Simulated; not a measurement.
# LiC6: one candidate of a structure search, part 2 of 4

The task: take a trial cell of LiC6 to zero force and stress.

DFT PBE, scalar-relativistic, plane waves, PAW. Earlier steps stand in the parts before.

**4. Coarse relaxation**

input.yaml

```yaml
crystal:
  lattice:
    - [4.10536532, 0.0, 0.0]
    - [0.0, 4.10536532, 0.0]
    - [0.0, 0.0, 5.39514695]
  atoms:
    - { symbol: Li, position: [0.5, 0.5, 0.0] }
    - { symbol: C, position: [0.5, 0.5, 0.70841846] }
    - { symbol: C, position: [0.5, 0.5, 0.29158154] }
    - { symbol: C, position: [0.0, 0.5, 0.1183072] }
    - { symbol: C, position: [0.5, 0.0, 0.1183072] }
    - { symbol: C, position: [0.0, 0.5, 0.8816928] }
    - { symbol: C, position: [0.5, 0.0, 0.8816928] }
basis:
  ecutwfc: 420
kpoints:
  mp_grid: { grid: [4, 4, 4] }
hamiltonian:
  xc: pbe
scf:
  occupations: { method: gaussian, width: 0.1 }
  lower_state_search: "off"
output:
  forces: true
  stress: true
  eigenvalues: true
relax:
  adjacent_minimum: "off"
  f_tol: 0.04
  max_steps: 70
  cell: { stress_tol: 0.4 }
```

On the command line:

```
> dft run input.yaml --threads 1 --pin off --max-ram 2560MiB --backend cpu --events-out ev --progress --plain --runs-dir out
```

Standard output:

```text
Warning: RAYON_NUM_THREADS=1 ignored (pool sized by the plan → 1); use --threads N
Engine: dft, aarch64-unknown-linux-gnu
Pseudopotentials: kind: paw
Pseudopotential: Li, paw, valence charge 3, recommended cutoff 420 eV (normal), Li.paw
Pseudopotential: C, paw, valence charge 4, recommended cutoff 420 eV (normal), C.paw
Functional definition: PBE
  parameter kappa = 0.804
  parameter beta = 0.06672455060314922
  exchange = pbe_x(kappa = kappa, mu = beta*pi^2/3)
  correlation = pbe_c(beta = beta)
Crystal: 7 atoms, lattice volume = 90.930 Å³
Basis set: ecut = 420 eV, 1803 PW (Γ), exchange–correlation on 60×60×80 points (8 copies of the dense FFT grid, shifted against one another)
Bands: 21, of which v1, the nominal top of the filled ones, is band 14 counted from 1 (13 counted from 0)
Symmetry: 16 space group operations
Space group: P4/mmm (ITA 123), of the structure as read, at distance tolerance 4.5e-5 Å
k-points: 18 of 64
Non-local potential: Li, projectors of the file, l = 0: 3, l = 1: 2, l = 2: 1
Non-local potential: C, projectors of the file, l = 0: 2, l = 1: 2, l = 2: 1
PAW form: soft (Blöchl's): semilocal exchange-correlation on the pseudo side does not see the compensation charge
PAW one-centre angular grid: Li, 110 points (default); XC on 64 Gauss nodes
PAW one-centre angular grid: C, 110 points (default); XC on 64 Gauss nodes
Initial density: superposition of atomic densities (neutral atoms: chi_scale 0, normalization atom), corrected by the library's trained network
Initial wavefunctions: pseudopotential atomic-orbital guess
Functional: x = pbe(κ = 0.804, μ = 0.2195149727645171), c = pbe(β = 0.06672455060314922)
SCF iter   1: F=—  HF=-1688.036592 eV  |F-HF|=—  |Δ(HF+E_count)|=         —  Δρ=1.95e-2  dr2=4.96e-1  ethr=1.77e-3  ⟨swp⟩=5.7  Hψ=1800  notcnv=0  defer=1
preconditioner: auto → LDOS  [metal: Δε(μ)=0.106 eV  Ē_g=8.721 eV  σ=0.100 eV  W_gap=0.47  n_scr=18 (ndim 8)  ℏωp=19.5 eV  f_vac=0.092  D(μ)=3.76/eV (n_scr^D=28)  β→1.0]
SCF iter   2: F=—  HF=-1688.046889 eV  |F-HF|=—  |Δ(HF+E_count)|=   1.03e-2  Δρ=1.63e-2  dr2=4.69e-1  ethr=1.77e-3  ⟨swp⟩=2.1  Hψ=631  notcnv=0  defer=17
SCF iter   3: F=—  HF=-1687.996783 eV  |F-HF|=—  |Δ(HF+E_count)|=   5.01e-2  Δρ=2.06e-3  dr2=4.61e-3  ethr=1.74e-3  ⟨swp⟩=2.0  Hψ=439  notcnv=0  defer=18
SCF iter   4: F=—  HF=-1687.997279 eV  |F-HF|=—  |Δ(HF+E_count)|=   4.96e-4  Δρ=5.75e-4  dr2=1.57e-4  ethr=1.71e-5  ⟨swp⟩=2.2  Hψ=539  notcnv=0  defer=16
SCF iter   5: F=—  HF=-1687.997437 eV  |F-HF|=—  |Δ(HF+E_count)|=   1.58e-4  Δρ=2.79e-4  dr2=2.91e-5  ethr=5.80e-7  ⟨swp⟩=2.5  Hψ=537  notcnv=0  defer=16
SCF iter   6: F=—  HF=-1687.997500 eV  |F-HF|=—  |Δ(HF+E_count)|=   6.28e-5  Δρ=1.28e-4  dr2=5.01e-6  ethr=1.08e-7  ⟨swp⟩=2.1  Hψ=594  notcnv=0  defer=12
SCF iter   7: F=—  HF=-1687.997508 eV  |F-HF|=—  |Δ(HF+E_count)|=   8.11e-6  Δρ=5.74e-5  dr2=7.74e-7  ethr=1.86e-8  ⟨swp⟩=2.9  Hψ=591  notcnv=0  defer=12
SCF iter   8: F=-1687.997510 eV  HF=-1687.997510 eV  |F-HF|=5.54e-8  |Δ(HF+E_count)|=   1.95e-6  Δρ=1.32e-5  dr2=6.03e-8  ethr=3.70e-10  ⟨swp⟩=7.3  Hψ=1695  notcnv=0
SCF 1 converged in 8 iterations: F = -1687.997510 eV  dr2 = 6.03e-8
relax step   1: F+E_penalty+E_count = -1687.99750997 eV  Δ(F+E_penalty+E_count) = +0.000e0 eV  max|allowed force component| = 5.525e0 eV/Å  Δτ_max = 0.0000 Å  P = -5.671 GPa  Ω = 90.930 Å³  (8 SCF iters, dr2 threshold 1.00e-7 eV, accepted)
Crystal: 7 atoms, lattice volume = 79.490 Å³
Basis set: ecut = 420 eV, 1561 PW (Γ), exchange–correlation on 60×60×80 points (8 copies of the dense FFT grid, shifted against one another)
Initial density: handed on by an earlier stage of this run
Initial wavefunctions: those handed on with the density
iter 1 solved again at ethr=2.00e-3 eV; its pass at ethr=3.10e-3 eV (dr2=5.40e-1 eV) is discarded
SCF iter   1: F=—  HF=-1690.440054 eV  |F-HF|=—  |Δ(HF+E_count)|=         —  Δρ=2.15e-2  dr2=5.43e-1  ethr=2.00e-3  ⟨swp⟩=1.0  Hψ=2307  notcnv=0
preconditioner: auto → LDOS  [metal: Δε(μ)=0.046 eV  Ē_g=9.445 eV  σ=0.100 eV  W_gap=0.25  n_scr=18 (ndim 8)  ℏωp=20.8 eV  f_vac=0.065  D(μ)=5.32/eV (n_scr^D=56)  β→1.0]
SCF iter   2: F=—  HF=-1690.335428 eV  |F-HF|=—  |Δ(HF+E_count)|=   1.05e-1  Δρ=9.38e-3  dr2=5.80e-2  ethr=2.00e-3  ⟨swp⟩=2.1  Hψ=669  notcnv=0
SCF iter   3: F=—  HF=-1690.326587 eV  |F-HF|=—  |Δ(HF+E_count)|=   8.84e-3  Δρ=2.62e-3  dr2=4.70e-3  ethr=2.15e-4  ⟨swp⟩=2.1  Hψ=739  notcnv=0  defer=18
SCF iter   4: F=—  HF=-1690.326956 eV  |F-HF|=—  |Δ(HF+E_count)|=   3.69e-4  Δρ=1.14e-3  dr2=5.41e-4  ethr=1.74e-5  ⟨swp⟩=2.2  Hψ=484  notcnv=0  defer=18
SCF iter   5: F=—  HF=-1690.327281 eV  |F-HF|=—  |Δ(HF+E_count)|=   3.25e-4  Δρ=5.81e-4  dr2=6.59e-5  ethr=2.00e-6  ⟨swp⟩=2.5  Hψ=562  notcnv=0  defer=18
SCF iter   6: F=—  HF=-1690.327415 eV  |F-HF|=—  |Δ(HF+E_count)|=   1.34e-4  Δρ=2.14e-4  dr2=1.35e-5  ethr=2.44e-7  ⟨swp⟩=2.4  Hψ=541  notcnv=0  defer=18
SCF iter   7: F=-1690.327432 eV  HF=-1690.327431 eV  |F-HF|=1.37e-6  |Δ(HF+E_count)|=   1.55e-5  Δρ=5.55e-5  dr2=6.89e-7  ethr=2.59e-9  ⟨swp⟩=7.3  Hψ=1885  notcnv=0
SCF 2 converged in 7 iterations: F = -1690.327432 eV  dr2 = 6.89e-7
relax step   2: F+E_penalty+E_count = -1690.32743205 eV  Δ(F+E_penalty+E_count) = -2.330e0 eV  max|allowed force component| = 3.863e0 eV/Å  Δτ_max = 0.1717 Å  P = -8.851 GPa  Ω = 79.490 Å³  energy of the carried Pulay correction = +2.550e-2 eV  (7 SCF iters, dr2 threshold 7.00e-7 eV, accepted)
Crystal: 7 atoms, lattice volume = 72.394 Å³
Basis set: ecut = 420 eV, 1417 PW (Γ), exchange–correlation on 60×60×80 points (8 copies of the dense FFT grid, shifted against one another)
SCF iter   1: F=—  HF=-1692.013921 eV  |F-HF|=—  |Δ(HF+E_count)|=         —  Δρ=3.87e-2  dr2=1.82e0  ethr=3.10e-3  ⟨swp⟩=7.8  Hψ=1804  notcnv=0  defer=4
preconditioner: auto → LDOS  [metal: Δε(μ)=0.028 eV  Ē_g=10.032 eV  σ=0.100 eV  W_gap=0.16  n_scr=18 (ndim 8)  ℏωp=21.8 eV  f_vac=0.050  D(μ)=5.19/eV (n_scr^D=56)  β→1.0]
SCF iter   2: F=—  HF=-1691.743593 eV  |F-HF|=—  |Δ(HF+E_count)|=   2.70e-1  Δρ=9.95e-3  dr2=4.65e-2  ethr=3.10e-3  ⟨swp⟩=2.5  Hψ=756  notcnv=0  defer=30
SCF iter   3: F=—  HF=-1691.754983 eV  |F-HF|=—  |Δ(HF+E_count)|=   1.14e-2  Δρ=3.38e-3  dr2=1.04e-2  ethr=1.72e-4  ⟨swp⟩=2.4  Hψ=590  notcnv=0  defer=33
SCF iter   4: F=—  HF=-1691.754475 eV  |F-HF|=—  |Δ(HF+E_count)|=   5.07e-4  Δρ=1.22e-3  dr2=6.43e-4  ethr=3.85e-5  ⟨swp⟩=2.2  Hψ=511  notcnv=0  defer=33
SCF iter   5: F=—  HF=-1691.754725 eV  |F-HF|=—  |Δ(HF+E_count)|=   2.50e-4  Δρ=4.78e-4  dr2=8.92e-5  ethr=2.38e-6  ⟨swp⟩=2.5  Hψ=592  notcnv=0  defer=33
SCF iter   6: F=—  HF=-1691.754749 eV  |F-HF|=—  |Δ(HF+E_count)|=   2.37e-5  Δρ=1.00e-4  dr2=5.79e-6  ethr=3.30e-7  ⟨swp⟩=2.4  Hψ=585  notcnv=0  defer=33
SCF iter   7: F=-1691.754752 eV  HF=-1691.754752 eV  |F-HF|=2.02e-7  |Δ(HF+E_count)|=   2.63e-6  Δρ=2.33e-5  dr2=2.48e-7  ethr=2.59e-9  ⟨swp⟩=10.1  Hψ=1865  notcnv=0
the search or the solves at the SCF's close seem to have found levels that the self-consistency loop had missed (the run counts 2). By its estimate they hold under 1e-12 electrons; where the run keeps them, the occupations were computed again with them
SCF 3 converged in 7 iterations: F = -1691.754752 eV  dr2 = 2.48e-7
relax step   3: F+E_penalty+E_count = -1691.75475174 eV  Δ(F+E_penalty+E_count) = -1.427e0 eV  max|allowed force component| = 1.709e0 eV/Å  Δτ_max = 0.1577 Å  P = -2.679 GPa  Ω = 72.394 Å³  energy of the carried Pulay correction = +4.311e-2 eV  (7 SCF iters, dr2 threshold 7.00e-7 eV, accepted)
[... 15 lines left out ...]
relax step   4: F+E_penalty+E_count = -1689.92204393 eV  Δ(F+E_penalty+E_count) = +1.833e0 eV  max|allowed force component| = 1.981e1 eV/Å  Δτ_max = 0.1386 Å  P = +19.762 GPa  Ω = 68.072 Å³  energy of the carried Pulay correction = +5.462e-2 eV  (10 SCF iters, dr2 threshold 7.00e-7 eV, rejected (line search))
[... 17 lines left out ...]
relax step   5: F+E_penalty+E_count = -1691.86464363 eV  Δ(F+E_penalty+E_count) = -1.099e-1 eV  max|allowed force component| = 3.680e-1 eV/Å  Δτ_max = 0.0280 Å  P = -4.763 GPa  Ω = 70.700 Å³  energy of the carried Pulay correction = +4.755e-2 eV  (12 SCF iters, accepted)
[... 12 lines left out ...]
relax step   6: F+E_penalty+E_count = -1691.96520605 eV  Δ(F+E_penalty+E_count) = -1.006e-1 eV  max|allowed force component| = 1.021e0 eV/Å  Δτ_max = 0.0336 Å  P = -1.894 GPa  Ω = 65.521 Å³  energy of the carried Pulay correction = +6.171e-2 eV  (6 SCF iters, dr2 threshold 7.00e-7 eV, accepted)
[... 11 lines left out ...]
relax step   7: F+E_penalty+E_count = -1691.99169698 eV  Δ(F+E_penalty+E_count) = -2.649e-2 eV  max|allowed force component| = 7.536e-1 eV/Å  Δτ_max = 0.0088 Å  P = -0.548 GPa  Ω = 64.434 Å³  energy of the carried Pulay correction = +6.480e-2 eV  (6 SCF iters, dr2 threshold 7.00e-7 eV, accepted)
[... 11 lines left out ...]
relax step   8: F+E_penalty+E_count = -1692.00715664 eV  Δ(F+E_penalty+E_count) = -1.546e-2 eV  max|allowed force component| = 6.974e-2 eV/Å  Δτ_max = 0.0143 Å  P = +0.083 GPa  Ω = 63.603 Å³  energy of the carried Pulay correction = +6.719e-2 eV  (6 SCF iters, dr2 threshold 7.00e-7 eV, accepted)
[... 8 lines left out ...]
relax step   9: F+E_penalty+E_count = -1692.00737401 eV  Δ(F+E_penalty+E_count) = -2.174e-4 eV  max|allowed force component| = 2.360e-2 eV/Å  Δτ_max = 0.0014 Å  P = +0.116 GPa  Ω = 63.589 Å³  energy of the carried Pulay correction = +6.723e-2 eV  (4 SCF iters, dr2 threshold 3.04e-7 eV, accepted)
Basis set: ecut = 420 eV, 1231 PW (Γ), exchange–correlation on 50×50×64 points (8 copies of the dense FFT grid, shifted against one another)
Initial wavefunctions: pseudopotential atomic-orbital guess (no wavefunctions were taken with the density)
iter 1 solved again at ethr=2.09e-7 eV; its pass at ethr=3.10e-3 eV (dr2=5.65e-5 eV) is discarded
SCF iter   1: F=—  HF=-1691.991276 eV  |F-HF|=—  |Δ(HF+E_count)|=         —  Δρ=6.75e-4  dr2=3.68e-5  ethr=2.09e-7  ⟨swp⟩=3.1  Hψ=2785  notcnv=0
preconditioner: auto → LDOS  [metal: Δε(μ)=0.061 eV  Ē_g=10.652 eV  σ=0.100 eV  W_gap=0.32  n_scr=14 (ndim 8)  ℏωp=23.3 eV  f_vac=0.050  D(μ)=4.03/eV (n_scr^D=36)  β→1.0]
SCF iter   2: F=—  HF=-1691.991094 eV  |F-HF|=—  |Δ(HF+E_count)|=   1.82e-4  Δρ=5.41e-5  dr2=8.04e-7  ethr=1.36e-7  ⟨swp⟩=2.0  Hψ=606  notcnv=0
SCF iter   3: F=—  HF=-1691.991097 eV  |F-HF|=—  |Δ(HF+E_count)|=   3.54e-6  Δρ=1.01e-5  dr2=5.03e-8  ethr=2.98e-9  ⟨swp⟩=2.0  Hψ=610  notcnv=0
SCF iter   4: F=-1691.991097 eV  HF=-1691.991097 eV  |F-HF|=3.11e-9  |Δ(HF+E_count)|=   2.11e-8  Δρ=3.28e-6  dr2=2.55e-9  ethr=1.66e-11  ⟨swp⟩=5.7  Hψ=1503  notcnv=0
SCF 10 converged in 4 iterations: F = -1691.991097 eV  dr2 = 2.55e-9
relax step  10: F+E_penalty+E_count = -1691.99109728 eV  Δ(F+E_penalty+E_count) = +1.628e-2 eV  max|allowed force component| = 2.658e-2 eV/Å  Δτ_max = 0.0000 Å  P = -0.356 GPa  Ω = 63.589 Å³  stress off target by 3.88e-1 GPa  SCF on the basis re-selected at this cell (its energy is not comparable with the rows above)  (4 SCF iters)
basis re-selected at this cell: Δ(F+E_penalty+E_count) = +1.628e-2 eV, ΔP = -0.472 GPa vs the last step (what re-selecting the basis moved, of the pressure what is left beyond the Pulay correction that the steps carried, after the strain that the cell walked since its last selection, with what the two solves' SCF thresholds leave and, on support functions, any second-order correction that the steps lacked; it is no measure of the basis error at this ecutwfc). The dense FFT grid was sized anew with the basis: this SCF ran on 25×25×32 points, the steps before it on 30×30×40, so part of this shift can come from that change (see relax.cell in the input reference). This SCF's stress stands 3.88e-1 GPa from its target on what of the cell is left free (relax.cell.stress_tol is 4.00e-1 GPa) and its largest allowed force component is 2.66e-2 eV/Å (relax.f_tol is 4.00e-2 eV/Å): within both
SCF converged after 4 iterations
Free energy (F): -1691.991097 eV
Harris-Foulkes:  -1691.991097 eV  (|F-HF|=3.11e-9)
Internal energy: -1691.970933 eV  (E = F + TS)
E sigma→0 (E₀):  -1691.981015 eV
Entropy (-TS):   -0.020164 eV (-2.881 meV/atom)
Fermi energy:    5.888939 eV
--- Per-component energies (eV) ---
  E_band       = -109.274210
  E_kinetic    = 532.536300
  E_local      = -895.474453  (includes V_loc(G=0)·N_el)
  E_nonlocal   = 132.497103
  E_hartree    = 263.431715
  E_xc         = -289.815013
  E_vxc        = -358.749147  (∫ρ·V_xc dr)
  E_paw        = -612.128613  (= ΣΔE_a)
  E_vpaw       = -46.947241  (= ΣTr[D̂ρ^β])
  E_aug_tail   = 0.000057  (compensation charges beyond the density's cutoff)
  E_ewald      = -823.018029
  E_smearing   = -0.020164  (= −TS)
  E_closure    = 0.000000  (closes the sum)
  Σ components = -1691.991097   (vs F -1691.991097, Δ=0.00e0)
--- Forces (eV/Å), atoms counted from 1 ---
  atom   1  Li     0.00000000    -0.00000000     0.00000000
  atom   2  C      0.00000000     0.00000000     0.02658215
  atom   3  C      0.00000000     0.00000000    -0.02658215
  atom   4  C      0.00000000     0.00000000    -0.00597134
  atom   5  C      0.00000000     0.00000000    -0.00597134
  atom   6  C      0.00000000     0.00000000     0.00597134
  atom   7  C      0.00000000     0.00000000     0.00597134
  max |Σ_I F_I| component: 1.11e-16 eV/Å
--- Stress (GPa, compression-positive) ---
       -0.387560       0.000000       0.000000
        0.000000      -0.387560       0.000000
        0.000000       0.000000      -0.292237
  P = ⅓ Tr σ = -0.3558 GPa (-3.558 kbar)
--- Band table (eV; the first three rows and the last of 18) ---
  k-point 0: bands = ["-39.2560", "-10.8916", "-7.9429", "-7.0123", "-5.2275", "-1.2717", "-1.2717", "1.1006", "2.6317", "4.2153", "4.4111", "4.4111", "4.5016", "4.5016", "4.9516", "5.7980", "6.2379", "6.2379", "11.4214", "11.4214", "15.6274"]
  k-point 1: bands = ["-39.2559", "-10.6509", "-8.7689", "-7.0017", "-4.0246", "-0.9600", "-0.9600", "0.1677", "2.1939", "2.4128", "2.4128", "4.8139", "4.9512", "5.1795", "5.1795", "6.0915", "8.1093", "8.1093", "11.2539", "11.2539", "14.4856"]
  k-point 2: bands = ["-39.2559", "-10.1023", "-9.7003", "-6.9908", "-2.1965", "-1.5342", "-0.4385", "-0.4385", "1.2209", "1.2209", "1.8962", "4.8347", "5.2570", "5.2570", "5.2833", "6.4814", "10.3390", "10.3390", "11.0316", "11.0316", "12.6563"]
  k-point 17: bands = ["-39.2519", "-8.9958", "-8.6678", "-8.6678", "-3.9158", "-2.2362", "-2.2362", "-0.3967", "0.1914", "2.6652", "2.6652", "5.6160", "6.0211", "6.0358", "6.8282", "7.0061", "7.0061", "11.7628", "12.0763", "12.0763", "13.1007"]
--- Relaxed structure (9 steps of the walk, 8 accepted, 1 SCFs on fresh bases) ---
  F+E_penalty+E_count = -1691.99109728 eV   max|allowed force component| = 2.658e-2 eV/Å   (the final SCF, on the basis selected at the relaxed cell)
  cell:  # Å, volume = 63.5891 Å³
    - [3.70166034189667, -5.384756799811804e-34, 0.0]
    - [-8.901332669076657e-34, 3.7016603418966705, 0.0]
    - [0.0, 0.0, 4.64076168211162]
  atoms:
    - { symbol: Li, position: [0.5000000000000001, 0.5, 2.239255025663635e-19] }
    - { symbol: C, position: [0.5000000000000001, 0.5, 0.6512353637849868] }
    - { symbol: C, position: [0.5000000000000001, 0.5, 0.34876463621501314] }
    - { symbol: C, position: [-2.9490481744538054e-35, 0.5, 0.14389645404238932] }
    - { symbol: C, position: [0.5000000000000001, -3.526291958268327e-35, 0.14389645404238932] }
    - { symbol: C, position: [-3.297226964691137e-35, 0.5, 0.8561035459576106] }
    - { symbol: C, position: [0.5000000000000001, -4.552503129494152e-35, 0.8561035459576106] }
```

Wall time 22 s (1 thread of Arm Neoverse V2, shared host); peak memory 0.34 GiB.

The steps of the relaxation:

```
step  E - E(step 1) (eV/cell)  largest force component (eV/Å)  pressure (GPa)  volume (Å³)
   1                   0.0000                          5.5250           -5.67        90.93
   2                  -2.3299                          3.8630           -8.85        79.49
   3                  -3.7572                          1.7088           -2.68        72.39
   4                  -1.9245                         19.8150           19.76        68.07
   5                  -3.8671                          0.3680           -4.76        70.70
   6                  -3.9677                          1.0212           -1.89        65.52
   7                  -3.9942                          0.7536           -0.55        64.43
   8                  -4.0096                          0.0697            0.08        63.60
   9                  -4.0099                          0.0236            0.12        63.59
  10                  -3.9936                          0.0266           -0.36        63.59
```

Step 1 is the start. Step 10 repeats the geometry before it on a plane-wave basis chosen anew for that cell, so its energy need not be comparable with the rows above. Step 4 was tried and not accepted.

|  | before | after | change |
| --- | --- | --- | --- |
| a (Å) | 4.105 | 3.702 | -9.8 % |
| b (Å) | 4.105 | 3.702 | -9.8 % |
| c (Å) | 5.395 | 4.641 | -14.0 % |
| volume (Å³/atom) | 12.99 | 9.08 | -30.1 % |
| shortest distance (Å) | 1.277 | 1.336 | +4.6 % |
| space group (0.01 Å) | P4/mmm | P4/mmm | same |

Forces and stress were held to the start's 16 operations: a distortion of lower symmetry was not tested.

**5. Coarse relaxation, continued**

The end of the coarse run is made exact in the group found at a tolerance of 0.06 Å and reduced to its primitive cell.

input.yaml

```yaml
crystal:
  lattice:
    - [3.7016603419, 0.0, 0.0]
    - [0.0, 3.7016603419, 0.0]
    - [0.0, 0.0, 4.6407616821]
  atoms:
    - { symbol: Li, position: [0.5, 0.5, 0.0] }
    - { symbol: C, position: [0.5, 0.5, 0.6512353638] }
    - { symbol: C, position: [0.5, 0.5, 0.3487646362] }
    - { symbol: C, position: [0.0, 0.5, 0.143896454] }
    - { symbol: C, position: [0.5, 0.0, 0.143896454] }
    - { symbol: C, position: [0.0, 0.5, 0.856103546] }
    - { symbol: C, position: [0.5, 0.0, 0.856103546] }
basis:
  ecutwfc: 420
kpoints:
  mp_grid: { grid: [6, 6, 4] }
hamiltonian:
  xc: pbe
scf:
  occupations: { method: gaussian, width: 0.1 }
  lower_state_search: "off"
output:
  forces: true
  stress: true
  eigenvalues: true
relax:
  adjacent_minimum: "off"
  f_tol: 0.04
  max_steps: 70
  cell: { stress_tol: 0.4 }
```

On the command line:

```
> dft run input.yaml --threads 1 --pin off --max-ram 2560MiB --backend cpu --events-out ev --progress --plain --runs-dir out
```

Standard output (excerpt; [...] marks lines left out):

```text
[...]
relax step   4: F+E_penalty+E_count = -1692.12688793 eV  Δ(F+E_penalty+E_count) = -5.695e-8 eV  max|allowed force component| = 6.729e-3 eV/Å  Δτ_max = 0.0000 Å  P = +0.032 GPa  Ω = 63.599 Å³  stress off target by 6.37e-2 GPa  SCF on the basis re-selected at this cell (its energy is not [...]
SCF converged after 3 iterations
Free energy (F): -1692.126888 eV
[...]
E sigma→0 (E₀):  -1692.122723 eV
[...]
  atoms:
    - { symbol: Li, position: [0.5, 0.5, 6.675026008691684e-21] }
    - { symbol: C, position: [0.5, 0.5, 0.6507893444554411] }
    - { symbol: C, position: [0.5, 0.5, 0.3492106555445589] }
    - { symbol: C, position: [1.3065271170529104e-37, 0.5, 0.14434228539325952] }
    - { symbol: C, position: [0.5, 1.8146209959068197e-39, 0.14434228539325952] }
    - { symbol: C, position: [1.3065271170529104e-37, 0.5, 0.8556577146067406] }
    - { symbol: C, position: [0.5, 1.8146209959068197e-39, 0.8556577146067406] }
```

It took 8.1 s on 1 thread of Arm Neoverse V2, shared host; peak memory 0.32 GiB.

**6. Spin check on a coarse mesh**

input.yaml

```yaml
crystal:
  lattice:
    - [3.7024299771, 0.0, 0.0]
    - [0.0, 3.7024299771, 0.0]
    - [0.0, 0.0, 4.6395591437]
  atoms:
    - { symbol: Li, position: [0.5, 0.5, 0.0] }
    - { symbol: C, position: [0.5, 0.5, 0.6507893445], spin: 1.0 }
    - { symbol: C, position: [0.5, 0.5, 0.3492106555], spin: 1.0 }
    - { symbol: C, position: [0.0, 0.5, 0.1443422854], spin: 1.0 }
    - { symbol: C, position: [0.5, 0.0, 0.1443422854], spin: 1.0 }
    - { symbol: C, position: [0.0, 0.5, 0.8556577146], spin: 1.0 }
    - { symbol: C, position: [0.5, 0.0, 0.8556577146], spin: 1.0 }
basis:
  ecutwfc: 420
kpoints:
  mp_grid: { grid: [6, 6, 4] }
hamiltonian:
  xc: pbe
scf:
  occupations: { method: gaussian, width: 0.1 }
  lower_state_search: "off"
output:
  forces: true
  stress: true
  eigenvalues: true
  populations: true
magnetization:
  spin_polarized: true
```

On the command line:

```
> dft run input.yaml --threads 1 --pin off --max-ram 2560MiB --backend cpu --events-out ev --progress --plain --runs-dir out
```

Standard output (excerpt; [...] marks lines left out):

```text
[...]
SCF converged after 17 iterations
Magnetization: -0.0000 μB (13.5000 up, 13.5000 down)
Absolute magnetization: 0.0000 μB (∫|ρ↑−ρ↓|, with the PAW one-centre terms)
Spin contamination: 0.0000 ħ² per cell (⟨S²⟩ above its minimum at these occupations)
[...]
Free energy (F): -1692.126888 eV
[...]
E sigma→0 (E₀):  -1692.122723 eV
Entropy (-TS):   -0.008330 eV (-1.190 meV/atom)
Fermi energy:    5.719707 eV
[...]
  P = ⅓ Tr σ = 0.0324 GPa (0.324 kbar)
--- Band table (eV; the first three rows and the last of 60) ---
[... band rows left out ...]
[...]
--- Löwdin populations: 7 sites ---
  site symbol       q [e]    m [muB]
     0     Li      2.2290     0.0000
     1      C      4.0401    -0.0000
     2      C      4.0401    -0.0000
     3      C      4.1248     0.0000
     4      C      4.1248     0.0000
     5      C      4.1248     0.0000
     6      C      4.1248     0.0000
  spilling = 0.007088 (of n_electrons = 27.000000)
```

It took 9.2 s on 1 thread of Arm Neoverse V2, shared host; peak memory 0.34 GiB.

Site by site:

```
atom  Löwdin electrons
 Li1              2.23
  C2              4.04
  C3              4.04
  C4              4.12
  C5              4.12
  C6              4.12
  C7              4.12
```

The Löwdin counts miss 0.19 of the 27 electrons, which the atomic orbitals do not span, so they are no charges.

The same cell is solved with trial moments on C. The largest site moment that stays is 0.00 μB and the cell's total 0.00 μB. The workflow keeps spin only above 0.25 μB on a site, so the next run goes without spin.

[end of part 2 of 4]
